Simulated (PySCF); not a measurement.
# C₃H₇BFP: core binding energies at several levels of theory, part 3 of 4

PySCF 2.14.0. Atoms count from 0. The steps go on from the part before.

### 7 Core holes by ΔSCF: HF, X2C

What the job is given:

```
{"job": {"kind": "xps", "xc": "HF"}, "charge": 0, "multiplicity": 1}
F      3.114629     0.806256     0.885906
C      2.665541    -0.492257     0.803631
C      1.263369    -0.561036     0.418672
C      0.090175    -0.643059     0.096799
B     -1.410761    -0.660231    -0.322765
P     -1.824207     1.235748    -0.503522
H      3.290767    -1.027281     0.066838
H      2.816323    -0.973782     1.786300
H     -1.651213    -1.110855    -1.432479
H     -2.200948    -1.038174     0.528787
H     -1.643161     2.034082     0.650273
H     -1.064339     1.965876    -1.447516
H     -3.141836     1.595846    -0.878491
```

With the program's defaults for keys left out, this is: delta-SCF UKS HF, pcX-2 on the ionised atom, pcseg-1 elsewhere, spin-free X2C.

Standard output:

```text
ground state, core basis on atom 0 (F), 154 functions
  cycle   1  E = -583.18441647  |g| = 6.52e-01
  cycle   2  E = -583.28527154  |g| = 3.69e-01
  cycle   3  E = -583.30942826  |g| = 8.70e-02
  cycle   4  E = -583.31173189  |g| = 3.23e-02
  cycle   5  E = -583.31204078  |g| = 8.55e-03
  cycle   6  E = -583.31206575  |g| = 2.49e-03
  cycle   7  E = -583.31207017  |g| = 9.86e-04
  cycle   8  E = -583.31207130  |g| = 4.79e-04
  E(ground) = -583.31207130 Eh
hole in F 1s of atom 0
  cycle   1  E = -557.01137206  |g| = 2.56e+00
  cycle   2  E = -557.67510950  |g| = 1.18e+00
  cycle   3  E = -557.90606724  |g| = 8.79e-02
  cycle   4  E = -557.90839197  |g| = 2.93e-02
  cycle   5  E = -557.90880441  |g| = 1.47e-02
  cycle   6  E = -557.90897795  |g| = 4.72e-03
  cycle   7  E = -557.90900727  |g| = 1.91e-03
  cycle   8  E = -557.90901516  |g| = 1.15e-03
  cycle   9  E = -557.90902053  |g| = 8.38e-04
  cycle  10  E = -557.90902413  |g| = 6.90e-04
  cycle  11  E = -557.90902779  |g| = 5.59e-04
  cycle  12  E = -557.90903145  |g| = 4.18e-04
  E(ion) = -557.90903145 Eh   <S^2> = 0.7636   hole on atom = 1.000   binding energy = 691.252 eV
ground state, core basis on atom 1 (C), 154 functions
  cycle   1  E = -583.26129115  |g| = 5.54e-02
  cycle   2  E = -583.26158879  |g| = 3.29e-02
  cycle   3  E = -583.26175406  |g| = 3.28e-03
  cycle   4  E = -583.26175682  |g| = 1.53e-03
  cycle   5  E = -583.26175741  |g| = 3.94e-04
  E(ground) = -583.26175741 Eh
hole in C 1s of atom 1
  cycle   1  E = -571.92821275  |g| = 1.48e+00
  cycle   2  E = -572.24347777  |g| = 8.12e-01
  cycle   3  E = -572.45378524  |g| = 1.76e-01
  cycle   4  E = -572.46588336  |g| = 6.06e-02
  cycle   5  E = -572.46778708  |g| = 2.04e-02
  cycle   6  E = -572.46834913  |g| = 1.42e-02
  cycle   7  E = -572.46878278  |g| = 8.92e-03
  cycle   8  E = -572.46904736  |g| = 4.92e-03
  cycle   9  E = -572.46913545  |g| = 3.60e-03
  cycle  10  E = -572.46919315  |g| = 2.99e-03
  cycle  11  E = -572.46926663  |g| = 2.42e-03
  cycle  12  E = -572.46932223  |g| = 2.03e-03
  cycle  13  E = -572.46938445  |g| = 1.41e-03
  cycle  14  E = -572.46942476  |g| = 4.67e-04
  cycle  15  E = -572.46942650  |g| = 2.62e-04
  E(ion) = -572.46942650 Eh   <S^2> = 0.8349   hole on atom = 1.000   binding energy = 293.674 eV
ground state, core basis on atom 2 (C), 154 functions
  cycle   1  E = -583.26301459  |g| = 3.11e-02
  cycle   2  E = -583.26313778  |g| = 4.98e-03
  cycle   3  E = -583.26314488  |g| = 2.24e-03
  cycle   4  E = -583.26314613  |g| = 6.02e-04
  cycle   5  E = -583.26314627  |g| = 3.60e-04
  E(ground) = -583.26314627 Eh
hole in C 1s of atom 2
  cycle   1  E = -572.04815206  |g| = 1.50e+00
  cycle   2  E = -572.28573678  |g| = 9.81e-01
  cycle   3  E = -572.60348088  |g| = 2.06e-01
  cycle   4  E = -572.62168991  |g| = 5.79e-02
  cycle   5  E = -572.62403477  |g| = 2.59e-02
  cycle   6  E = -572.62584865  |g| = 2.23e-02
  cycle   7  E = -572.62826731  |g| = 1.88e-02
  cycle   8  E = -572.63169574  |g| = 1.27e-02
  cycle   9  E = -572.63233177  |g| = 4.01e-03
  cycle  10  E = -572.63233300  |g| = 2.06e-03
  cycle  11  E = -572.63234408  |g| = 6.59e-04
  cycle  12  E = -572.63234467  |g| = 3.73e-04
  E(ion) = -572.63234467 Eh   <S^2> = 1.0895   hole on atom = 1.000   binding energy = 289.279 eV
ground state, core basis on atom 3 (C), 154 functions
  cycle   1  E = -583.26167102  |g| = 2.75e-02
  cycle   2  E = -583.26173621  |g| = 1.16e-02
  cycle   3  E = -583.26176243  |g| = 5.77e-03
  cycle   4  E = -583.26177012  |g| = 3.66e-04
  E(ground) = -583.26177012 Eh
hole in C 1s of atom 3
  cycle   1  E = -572.05130970  |g| = 1.49e+00
  cycle   2  E = -572.25315855  |g| = 1.01e+00
  cycle   3  E = -572.59591166  |g| = 2.36e-01
  cycle   4  E = -572.61959672  |g| = 5.90e-02
  cycle   5  E = -572.62217646  |g| = 2.79e-02
  cycle   6  E = -572.62407711  |g| = 2.60e-02
  cycle   7  E = -572.62654446  |g| = 2.43e-02
  cycle   8  E = -572.63279422  |g| = 1.87e-02
  cycle   9  E = -572.63525901  |g| = 1.19e-02
  cycle  10  E = -572.63517176  |g| = 9.89e-03
  cycle  11  E = -572.63569416  |g| = 1.54e-03
  cycle  12  E = -572.63570546  |g| = 3.87e-04
  E(ion) = -572.63570546 Eh   <S^2> = 1.2588   hole on atom = 1.000   binding energy = 289.150 eV
ground state, core basis on atom 4 (B), 154 functions
  cycle   1  E = -583.25036122  |g| = 2.38e-02
  cycle   2  E = -583.25044399  |g| = 4.59e-03
  cycle   3  E = -583.25045081  |g| = 2.65e-03
  cycle   4  E = -583.25045264  |g| = 6.98e-04
  cycle   5  E = -583.25045285  |g| = 3.13e-04
  E(ground) = -583.25045285 Eh
hole in B 1s of atom 4
  cycle   1  E = -575.68329693  |g| = 1.17e+00
  cycle   2  E = -575.97461128  |g| = 5.34e-01
  cycle   3  E = -576.09684634  |g| = 1.48e-01
  cycle   4  E = -576.10662408  |g| = 5.42e-02
  cycle   5  E = -576.10820105  |g| = 1.38e-02
  cycle   6  E = -576.10854668  |g| = 9.00e-03
  cycle   7  E = -576.10879308  |g| = 5.02e-03
  cycle   8  E = -576.10889229  |g| = 3.08e-03
  cycle   9  E = -576.10892622  |g| = 2.75e-03
  cycle  10  E = -576.10895794  |g| = 2.58e-03
  cycle  11  E = -576.10904621  |g| = 2.14e-03
  cycle  12  E = -576.10915095  |g| = 1.41e-03
  cycle  13  E = -576.10919882  |g| = 5.91e-04
  cycle  14  E = -576.10920244  |g| = 2.20e-04
  E(ion) = -576.10920244 Eh   <S^2> = 0.8251   hole on atom = 1.000   binding energy = 194.323 eV
ground state, core basis on atom 5 (P), 165 functions
  cycle   1  E = -583.35394560  |g| = 8.41e-02
  cycle   2  E = -583.35413398  |g| = 7.34e-03
  cycle   3  E = -583.35414450  |g| = 1.84e-03
  cycle   4  E = -583.35414579  |g| = 7.47e-04
  cycle   5  E = -583.35414606  |g| = 3.70e-04
  E(ground) = -583.35414606 Eh
hole in P 1s of atom 5
  cycle   1  E = -503.11811270  |g| = 4.68e+00
  cycle   2  E = -504.09582155  |g| = 1.07e+00
  cycle   3  E = -504.22005376  |g| = 1.16e-01
  cycle   4  E = -504.22423677  |g| = 3.81e-02
  cycle   5  E = -504.22492454  |g| = 1.20e-02
  cycle   6  E = -504.22503127  |g| = 4.35e-03
  cycle   7  E = -504.22506535  |g| = 2.10e-03
  cycle   8  E = -504.22507731  |g| = 1.11e-03
  cycle   9  E = -504.22508121  |g| = 4.94e-04
  E(ion) = -504.22508121 Eh   <S^2> = 0.7549   hole on atom = 1.000   binding energy = 2153.212 eV
hole in P 2p of atom 5
  cycle   1  E = -577.90255518  |g| = 1.34e+00
  cycle   2  E = -578.21921572  |g| = 4.74e-01
  cycle   3  E = -578.26649867  |g| = 4.25e-02
  cycle   4  E = -578.26733870  |g| = 2.77e-02
  cycle   5  E = -578.26775185  |g| = 7.89e-03
  cycle   6  E = -578.26783259  |g| = 3.91e-03
  cycle   7  E = -578.26786574  |g| = 1.87e-03
  cycle   8  E = -578.26787554  |g| = 9.93e-04
  cycle   9  E = -578.26787884  |g| = 4.60e-04
  E(ion) = -578.26787884 Eh   <S^2> = 0.7593   hole on atom = 1.002   binding energy = 138.404 eV
  2p3/2 = 138.138 eV   2p1/2 = 138.991 eV
```

It took 41 s on 1 thread of Arm Neoverse V1, shared host; peak memory 0.63 GiB.

Binding energies by hole, beside the orbital energy of the ground state; the difference holds orbital relaxation and, for a density functional, its self-interaction error:

```
     hole  stands for                      environment  ΔSCF (eV; 2p as the shell's mean)  −ε (eV)   ⟨S²⟩
F1s on F0          F0        fluorine on an sp3 carbon                             691.25    715.7  0.764
C1s on C1          C1  propargylic sp3 CH2 bonded to F                             293.67    308.4  0.835
C1s on C2          C2                    alkyne carbon                  289.28 (doubtful)    305.2  1.089
C1s on C3          C3                    alkyne carbon                  289.15 (doubtful)    305.1  1.259
B1s on B4          B4        boron bonded to C, P, 2 H                             194.32    205.9  0.825
P1s on P5          P5      phosphorus bonded to B, 3 H                            2153.21   2183.3  0.755
P2p on P5          P5      phosphorus bonded to B, 3 H                             138.42    148.4  0.759
```

Doubtful: the ion did not converge, its hole moved, or its ⟨S²⟩ is well above 0.75. Rows just under that mark are hardly safer.

With the spin-orbit splitting: P5 2p3/2 138.14, 2p1/2 138.99 eV. The table gives each 2p level as the mean over the whole 2p shell (two parts 2p3/2, one part 2p1/2), which differs a little from the single hole in the log.

### 8 X-ray photoelectron lines: SCAN, X2C

The job, as its differences from that of step 7:

```diff
@@ -1,2 +1,2 @@
-{"job": {"kind": "xps", "xc": "HF"}, "charge": 0, "multiplicity": 1}
+{"job": {"kind": "xps", "basis": "pcX-1"}, "charge": 0, "multiplicity": 1}
 F      3.114629     0.806256     0.885906
```

With the program's defaults for keys left out, this is: delta-SCF UKS SCAN, pcX-1 on the ionised atom, pcseg-1 elsewhere, spin-free X2C.

Standard output:

```text
ground state, core basis on atom 0 (F), 133 functions
  cycle   1  E = -585.10935414  |g| = 6.68e-01
  cycle   2  E = -584.94763240  |g| = 1.09e+00
  cycle   3  E = -585.18693190  |g| = 2.96e-01
  cycle   4  E = -585.20985652  |g| = 7.47e-02
  cycle   5  E = -585.21104025  |g| = 2.75e-02
  cycle   6  E = -585.21122330  |g| = 5.99e-03
  cycle   7  E = -585.21123239  |g| = 1.78e-03
  cycle   8  E = -585.21123421  |g| = 6.29e-04
  cycle   9  E = -585.21123498  |g| = 1.58e-04
  E(ground) = -585.23808272 Eh
hole in F 1s of atom 0
  cycle   1  E = -558.89311616  |g| = 2.57e+00
  cycle   2  E = -558.07735720  |g| = 2.38e+00
  cycle   3  E = -559.24942209  |g| = 9.50e-01
  cycle   4  E = -559.49698299  |g| = 6.86e-01
  cycle   5  E = -559.74417968  |g| = 2.27e-01
  cycle   6  E = -559.76996425  |g| = 6.29e-02
  cycle   7  E = -559.77193115  |g| = 1.27e-02
  cycle   8  E = -559.77202095  |g| = 5.33e-03
  cycle   9  E = -559.77204191  |g| = 9.58e-04
  cycle  10  E = -559.77204386  |g| = 4.84e-04
  E(ion) = -559.80492476 Eh   <S^2> = 0.7578   hole on atom = 1.000   binding energy = 692.071 eV
ground state, core basis on atom 1 (C), 133 functions
  cycle   1  E = -585.21512458  |g| = 4.03e-02
  cycle   2  E = -585.21498760  |g| = 4.72e-02
  cycle   3  E = -585.21538971  |g| = 7.16e-03
  cycle   4  E = -585.21539447  |g| = 5.42e-03
  cycle   5  E = -585.21540031  |g| = 2.51e-03
  cycle   6  E = -585.21540184  |g| = 3.48e-04
  E(ground) = -585.24006525 Eh
hole in C 1s of atom 1
  cycle   1  E = -573.88447502  |g| = 1.50e+00
  cycle   2  E = -570.56427275  |g| = 2.60e+00
  cycle   3  E = -573.73494026  |g| = 1.12e+00
  cycle   4  E = -574.30493819  |g| = 5.26e-01
  cycle   5  E = -574.40952853  |g| = 2.13e-01
  cycle   6  E = -574.42413197  |g| = 1.42e-01
  cycle   7  E = -574.43240248  |g| = 1.93e-02
  cycle   8  E = -574.43261914  |g| = 6.31e-03
  cycle   9  E = -574.43265450  |g| = 2.98e-03
  cycle  10  E = -574.43266552  |g| = 2.06e-03
  cycle  11  E = -574.43267325  |g| = 1.27e-03
  cycle  12  E = -574.43267727  |g| = 7.41e-04
  cycle  13  E = -574.43267958  |g| = 5.08e-04
  cycle  14  E = -574.43268046  |g| = 3.58e-04
  E(ion) = -574.45821041 Eh   <S^2> = 0.7734   hole on atom = 1.000   binding energy = 293.389 eV
ground state, core basis on atom 2 (C), 133 functions
  cycle   1  E = -585.21622115  |g| = 4.60e-02
  cycle   2  E = -585.21475645  |g| = 8.81e-02
  cycle   3  E = -585.21650378  |g| = 2.67e-02
  cycle   4  E = -585.21668934  |g| = 4.61e-03
  cycle   5  E = -585.21669595  |g| = 2.38e-03
  cycle   6  E = -585.21669552  |g| = 2.59e-04
  E(ground) = -585.24286182 Eh
hole in C 1s of atom 2
  cycle   1  E = -573.99457958  |g| = 1.51e+00
  cycle   2  E = -572.39264997  |g| = 2.20e+00
  cycle   3  E = -574.40685404  |g| = 5.49e-01
  cycle   4  E = -574.51798878  |g| = 3.39e-01
  cycle   5  E = -574.56519728  |g| = 1.36e-01
  cycle   6  E = -574.57464537  |g| = 4.93e-02
  cycle   7  E = -574.57588771  |g| = 1.36e-02
  cycle   8  E = -574.57607806  |g| = 9.85e-03
  cycle   9  E = -574.57624449  |g| = 5.45e-03
  cycle  10  E = -574.57631778  |g| = 2.21e-03
  cycle  11  E = -574.57632520  |g| = 8.06e-04
  cycle  12  E = -574.57632585  |g| = 2.32e-04
  E(ion) = -574.60157894 Eh   <S^2> = 0.8268   hole on atom = 1.000   binding energy = 289.564 eV
ground state, core basis on atom 3 (C), 133 functions
  cycle   1  E = -585.21610056  |g| = 6.46e-02
  cycle   2  E = -585.20847529  |g| = 1.82e-01
  cycle   3  E = -585.21707757  |g| = 9.79e-03
  cycle   4  E = -585.21710364  |g| = 3.77e-03
  cycle   5  E = -585.21710573  |g| = 9.67e-04
  cycle   6  E = -585.21710555  |g| = 2.55e-04
  E(ground) = -585.24283205 Eh
hole in C 1s of atom 3
  cycle   1  E = -573.99828893  |g| = 1.51e+00
  cycle   2  E = -572.71031449  |g| = 2.07e+00
  cycle   3  E = -574.27732930  |g| = 7.85e-01
  cycle   4  E = -574.47891149  |g| = 4.17e-01
  cycle   5  E = -574.56089937  |g| = 1.64e-01
  cycle   6  E = -574.57477795  |g| = 5.20e-02
  cycle   7  E = -574.57593756  |g| = 1.66e-02
  cycle   8  E = -574.57632013  |g| = 9.87e-03
  cycle   9  E = -574.57659483  |g| = 6.59e-03
  cycle  10  E = -574.57676159  |g| = 2.80e-03
  cycle  11  E = -574.57677867  |g| = 1.51e-03
  cycle  12  E = -574.57678222  |g| = 5.09e-04
  cycle  13  E = -574.57678237  |g| = 1.22e-04
  E(ion) = -574.60151268 Eh   <S^2> = 0.8564   hole on atom = 1.000   binding energy = 289.565 eV
ground state, core basis on atom 4 (B), 133 functions
  cycle   1  E = -585.21305181  |g| = 4.38e-02
  cycle   2  E = -585.21009039  |g| = 1.11e-01
  cycle   3  E = -585.21344604  |g| = 1.21e-02
  cycle   4  E = -585.21347783  |g| = 5.33e-03
  cycle   5  E = -585.21348705  |g| = 1.18e-03
  cycle   6  E = -585.21348707  |g| = 2.42e-04
  E(ground) = -585.23983932 Eh
hole in B 1s of atom 4
  cycle   1  E = -577.64106141  |g| = 1.18e+00
  cycle   2  E = -576.07941033  |g| = 1.82e+00
  cycle   3  E = -577.72586957  |g| = 7.81e-01
  cycle   4  E = -577.98311372  |g| = 3.98e-01
  cycle   5  E = -578.04860022  |g| = 1.80e-01
  cycle   6  E = -578.06158895  |g| = 6.31e-02
  cycle   7  E = -578.06316429  |g| = 1.54e-02
  cycle   8  E = -578.06328693  |g| = 5.98e-03
  cycle   9  E = -578.06332017  |g| = 2.58e-03
  cycle  10  E = -578.06333028  |g| = 1.57e-03
  cycle  11  E = -578.06333499  |g| = 1.02e-03
  cycle  12  E = -578.06334076  |g| = 6.06e-04
  cycle  13  E = -578.06334189  |g| = 3.62e-04
  E(ion) = -578.09143526 Eh   <S^2> = 0.7742   hole on atom = 1.000   binding energy = 194.518 eV
ground state, core basis on atom 5 (P), 145 functions
  cycle   1  E = -585.33076347  |g| = 2.13e-01
  cycle   2  E = -585.33080285  |g| = 2.76e-02
  cycle   3  E = -585.33076533  |g| = 3.12e-02
  cycle   4  E = -585.33104813  |g| = 2.70e-03
  cycle   5  E = -585.33104741  |g| = 2.03e-03
  cycle   6  E = -585.33104971  |g| = 6.64e-04
  cycle   7  E = -585.33105061  |g| = 8.93e-05
  E(ground) = -585.32534861 Eh
hole in P 1s of atom 5
  cycle   1  E = -505.10177422  |g| = 4.71e+00
  cycle   2  E = -500.26263614  |g| = 3.13e+00
  cycle   3  E = -475.18651921  |g| = 4.63e+00
  cycle   4  E = -505.75372308  |g| = 9.94e-01
  cycle   5  E = -505.81747215  |g| = 9.34e-01
  cycle   6  E = -506.16989819  |g| = 3.78e-01
  cycle   7  E = -506.22758615  |g| = 1.61e-01
  cycle   8  E = -506.23956870  |g| = 6.00e-02
  cycle   9  E = -506.24146532  |g| = 1.06e-02
  cycle  10  E = -506.24153886  |g| = 2.33e-03
  cycle  11  E = -506.24154122  |g| = 1.02e-03
  cycle  12  E = -506.24154197  |g| = 3.22e-04
  E(ion) = -506.23723918 Eh   <S^2> = 0.7520   hole on atom = 1.000   binding energy = 2152.097 eV
hole in P 2p of atom 5
  cycle   1  E = -579.83650197  |g| = 1.38e+00
  cycle   2  E = -576.62872347  |g| = 2.13e+00
  cycle   3  E = -579.51684704  |g| = 1.01e+00
  cycle   4  E = -580.16574372  |g| = 2.92e-01
  cycle   5  E = -580.10796269  |g| = 4.41e-01
  cycle   6  E = -580.21380396  |g| = 9.28e-02
  cycle   7  E = -580.21858374  |g| = 2.60e-02
  cycle   8  E = -580.21903362  |g| = 4.67e-03
  cycle   9  E = -580.21904370  |g| = 2.48e-03
  cycle  10  E = -580.21904544  |g| = 1.45e-03
  cycle  11  E = -580.21904734  |g| = 4.32e-04
  E(ion) = -580.22358834 Eh   <S^2> = 0.7532   hole on atom = 1.002   binding energy = 138.826 eV
  2p3/2 = 138.599 eV   2p1/2 = 139.486 eV
```

Wall time 43 s (1 thread of Arm Neoverse V1, shared host); peak memory 0.54 GiB.

The holes in one table. −ε is the ground-state orbital energy:

```
     hole  stands for                      environment  ΔSCF (eV; 2p as the shell's mean)  −ε (eV)   ⟨S²⟩
F1s on F0          F0        fluorine on an sp3 carbon                             692.07    665.6  0.758
C1s on C1          C1  propargylic sp3 CH2 bonded to F                             293.39    276.0  0.773
C1s on C2          C2                    alkyne carbon                             289.56    273.0  0.827
C1s on C3          C3                    alkyne carbon                  289.57 (doubtful)    272.9  0.856
B1s on B4          B4        boron bonded to C, P, 2 H                             194.52    179.1  0.774
P1s on P5          P5      phosphorus bonded to B, 3 H                            2152.10   2094.7  0.752
P2p on P5          P5      phosphorus bonded to B, 3 H                             138.89    127.7  0.753
```

Doubtful: the ion did not converge, its hole moved, or its ⟨S²⟩ is well above 0.75.

With the spin-orbit splitting: P5 2p3/2 138.60, 2p1/2 139.49 eV. The table gives each 2p level as the mean over the whole 2p shell (two parts 2p3/2, one part 2p1/2), which differs a little from the single hole in the log.

(Part 3 of 4 ends here.)
